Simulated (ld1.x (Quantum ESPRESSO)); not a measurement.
# A TM potential for arsenic, from input to tests

Task: generate the file, and judge it by its errors in other configurations, its logarithmic derivatives, its ghosts and its cutoff.

The numbers are computed with ld1.x (Quantum ESPRESSO) 7.5 (PBE, scalar-relativistic, spin-unpolarised reference atom).

## Step 1: Starting point

Typed settings, in words:

```json
{
  "element": "arsenic (As, Z = 33)",
  "type": "norm-conserving Troullier–Martins (Kleinman–Bylander form)",
  "frozen core": "[Ar]",
  "valence charge": "15",
  "reference configuration": "3d10 4s2 4p3",
  "partial waves": "4s (bound): rc 1.75 bohr; 3d (bound): rc 0.95 bohr; 4f channel at 0.25 Ry: rc 2.30 bohr; 4p (bound): rc 2.20 bohr",
  "local potential": "the p channel",
  "core correction": "Bessel-smoothed model core inside 0.95 bohr"
}
```

The outer shells as boxes (Hund's rule for the drawing; the calculation is spin-unpolarised):

```
[Ar] core
3d [↑↓][↑↓][↑↓][↑↓][↑↓]
4s [↑↓]
4p [↑ ][↑ ][↑ ]
```

An earlier all-electron run gives the scale for the radii.

All-electron outer shells of the reference configuration (PBE, scalar-relativistic, ld1.x):

```
shell  level (eV)  outermost node (bohr)  outermost maximum (bohr)
   3s     -190.31                   0.25                      0.52
   3p     -133.68                   0.22                      0.52
   3d      -40.65                      –                      0.47
   4s      -14.49                   0.73                      1.61
   4p       -5.19                   0.78                      2.00
```

## Step 2: Generation

File As.in:

```
 &input
   title='As', zed=33., rel=1, dft='PBE', iswitch=3,
   config='[Ar] 3d10 4s2 4p3 4f-2',
   nld=4, rlderiv=2.50, eminld=-5.0, emaxld=5.0, deld=0.02
 /
 &inputp
   pseudotype=2, tm=.true., lloc=1,
   nlcc=.true., new_core_ps=.true., rcore=0.95,
   file_pseudopw='As.UPF', file_wfcaegen='ae.wfc', file_wfcncgen='nc.wfc', file_beta='beta', file_chi='chi'
 /
4
4S  1  0   2.00   0.00  1.75  1.75  0.0
3D  3  2  10.00   0.00  0.95  0.95  0.0
4F  4  3  -2.00   0.25  2.30  2.30  0.0
4P  2  1   3.00   0.00  2.20  2.20  0.0
 &test
   configts(1)='3d10 4s2 4p3'
 /
```

Command:

```console
$ ld1.x < As.in > As.out
```

What the program wrote to As.out (without the banner and most projector matrices):

```text
     Program LD1 v.7.5
     --------------------------- All-electron run ----------------------------

     As
     scalar relativistic calculation

     atomic number is 33.00
     dft =PBE   lsd =0 sic =0 latt =0  beta=0.20 tr2=1.0E-14
     Exchange-correlation= PBE
                           (   1   4   3   4   0   0   0)
     mesh =1209 r(mesh) =  99.83237 a.u. xmin = -7.00 dx = 0.01250
     1 Ry =  13.60569312 eV, c = 137.03599908

     n l     nl                  e(Ry)          e(Ha)          e(eV)
     1 0     1S 1( 2.00)      -861.3695      -430.6848    -11719.5295
     2 0     2S 1( 2.00)      -109.2749       -54.6374     -1486.7602
     2 1     2P 1( 6.00)       -95.8167       -47.9084     -1303.6530
     3 0     3S 1( 2.00)       -13.9872        -6.9936      -190.3057
     3 1     3P 1( 6.00)        -9.8251        -4.9126      -133.6776
     3 2     3D 1(10.00)        -2.9874        -1.4937       -40.6457
     4 0     4S 1( 2.00)        -1.0653        -0.5326       -14.4939
     4 1     4P 1( 3.00)        -0.3818        -0.1909        -5.1949

     final scf error:  5.2E-15 reached in  40 iterations

     Etot =   -4521.616832 Ry,   -2260.808416 Ha,  -61519.731037 eV

     Ekin =    4608.673546 Ry,    2304.336773 Ha,   62704.197967 eV
     Encl =  -10898.739009 Ry,   -5449.369505 Ha, -148284.898385 eV
     Eh   =    1935.664236 Ry,     967.832118 Ha,   26336.053587 eV
     Exc  =    -167.215605 Ry,     -83.607802 Ha,   -2275.084206 eV

     normalization and overlap integrals

     s(1S/1S) =  1.000000  <r> =   0.0455  <r2> =    0.0028  r(max) =   0.0296
     s(2S/2S) =  1.000000  <r> =   0.2028  <r2> =    0.0485  r(max) =   0.1701
     s(2P/2P) =  1.000000  <r> =   0.1772  <r2> =    0.0385  r(max) =   0.1358
     s(3S/3S) =  1.000000  <r> =   0.5983  <r2> =    0.4125  r(max) =   0.5239
     s(3P/3P) =  1.000000  <r> =   0.6172  <r2> =    0.4477  r(max) =   0.5239
     s(3D/3D) =  1.000000  <r> =   0.6783  <r2> =    0.5823  r(max) =   0.4740
     s(4S/4S) =  1.000000  <r> =   1.9394  <r2> =    4.3371  r(max) =   1.6136
     s(4P/4P) =  1.000000  <r> =   2.5548  <r2> =    7.7624  r(max) =   1.9957

     ------------------------ End of All-electron run ------------------------

     --------------------- Generating NC pseudopotential ---------------------

      Generating local pot.: lloc=1, matching radius rcloc =   2.2000

      Computing core charge for nlcc:

       r > 0.95 : true rho core
      Core charge pseudized with two Bessel functions
      Integrated core pseudo-charge :   8.58

      Wfc   4S  rcut= 1.739  Using Troullier-Martins method

      Wfc   3D  rcut= 0.955  Using Troullier-Martins method

      Wfc   4F  rcut= 2.290  Using Troullier-Martins method

     ------------------- End of pseudopotential generation -------------------

     [... the all-electron block is printed once more ...]


     Computing logarithmic derivative in   2.51497
     Computing logarithmic derivative in   2.51497
     Computing the partial wave expansion
     R is outside the sphere for l=    0 j= 0.00
       no projector for channel:   1
     R is outside the sphere for l=    2 j= 0.00
     R is outside the sphere for l=    3 j= 0.00

     ---------------------- Testing the pseudopotential ----------------------

     As
     scalar relativistic calculation

     atomic number is 33.00   valence charge is 15.00
     dft =PBE   lsd =0 sic =0 latt =0  beta=0.20 tr2=1.0E-14
     mesh =1209 r(mesh) =  99.83237 xmin = -7.00 dx = 0.01250

     n l     nl             e AE (Ry)        e PS (Ry)    De AE-PS (Ry)
     3 2     3D   1(10.00)       -2.98741       -2.98745        0.00004
     1 0     4S   1( 2.00)       -1.06528       -1.06529        0.00001
     2 1     4P   1( 3.00)       -0.38182       -0.38182        0.00000

     eps = 7.4E-15  iter =  8

     Etot =   -4521.616832 Ry,   -2260.808416 Ha,  -61519.731037 eV
     Etotps =  -242.397246 Ry,    -121.198623 Ha,   -3297.982545 eV

     Ekin =     285.906001 Ry,     142.953001 Ha,    3889.949316 eV
     Encl =    -370.839376 Ry,    -185.419688 Ha,   -5045.526749 eV
     Ehrt =     193.155938 Ry,      96.577969 Ha,    2628.020414 eV
     Ecxc =     -55.419390 Ry,     -27.709695 Ha,    -754.019208 eV
     (Ecc =     -20.418543 Ry,     -10.209272 Ha,    -277.808434 eV)
     Epseu=    -295.200419 Ry,    -147.600210 Ha,   -4016.406317 eV

     ---------------------- End of pseudopotential test ----------------------
```

It took 1.3 s on 1 thread of Neoverse-V2, shared host. (Generation and the later configuration tests together.)

All-electron and pseudo partial waves u(r) = r·R(r), from the program's wave files:

| r (bohr) | 4p AE | 4p PS | 3d AE | 3d PS |
| --- | --- | --- | --- | --- |
| 0.115 | 0.1672 | 0.0049 | 0.2521 | 0.0786 |
| 0.230 | -0.0301 | 0.0196 | 0.7629 | 0.4793 |
| 0.345 | -0.2274 | 0.0438 | 1.0942 | 1.0218 |
| 0.460 | -0.2800 | 0.0771 | 1.2019 | 1.3037 |
| 0.575 | -0.2201 | 0.1191 | 1.1643 | 1.2600 |
| 0.690 | -0.1031 | 0.1689 | 1.0570 | 1.0897 |
| 0.805 | 0.0327 | 0.2254 | 0.9253 | 0.9286 |
| 0.920 | 0.1655 | 0.2870 | 0.7926 | 0.7926 |
| 1.035 | 0.2850 | 0.3516 | 0.6698 | 0.6698 |
| 1.150 | 0.3869 | 0.4166 | 0.5609 | 0.5609 |
| 1.265 | 0.4704 | 0.4789 | 0.4670 | 0.4670 |
| 1.380 | 0.5367 | 0.5353 | 0.3873 | 0.3873 |
| 1.495 | 0.5873 | 0.5833 | 0.3203 | 0.3203 |
| 1.610 | 0.6240 | 0.6207 | 0.2644 | 0.2644 |
| 1.725 | 0.6486 | 0.6469 | 0.2180 | 0.2180 |
| 1.840 | 0.6629 | 0.6623 | 0.1794 | 0.1794 |
| 1.955 | 0.6686 | 0.6685 | 0.1475 | 0.1475 |
| 2.070 | 0.6671 | 0.6671 | 0.1212 | 0.1212 |
| 2.185 | 0.6597 | 0.6597 | 0.0995 | 0.0995 |
| 2.300 | 0.6477 | 0.6477 | 0.0816 | 0.0816 |
| 2.415 | 0.6320 | 0.6320 | 0.0669 | 0.0669 |
| 2.530 | 0.6135 | 0.6135 | 0.0548 | 0.0548 |
| 2.645 | 0.5929 | 0.5929 | 0.0449 | 0.0449 |
| 2.760 | 0.5709 | 0.5709 | 0.0368 | 0.0368 |
| 2.875 | 0.5478 | 0.5478 | 0.0301 | 0.0301 |
| 2.990 | 0.5242 | 0.5242 | 0.0246 | 0.0246 |

[end of part 1 of 2]
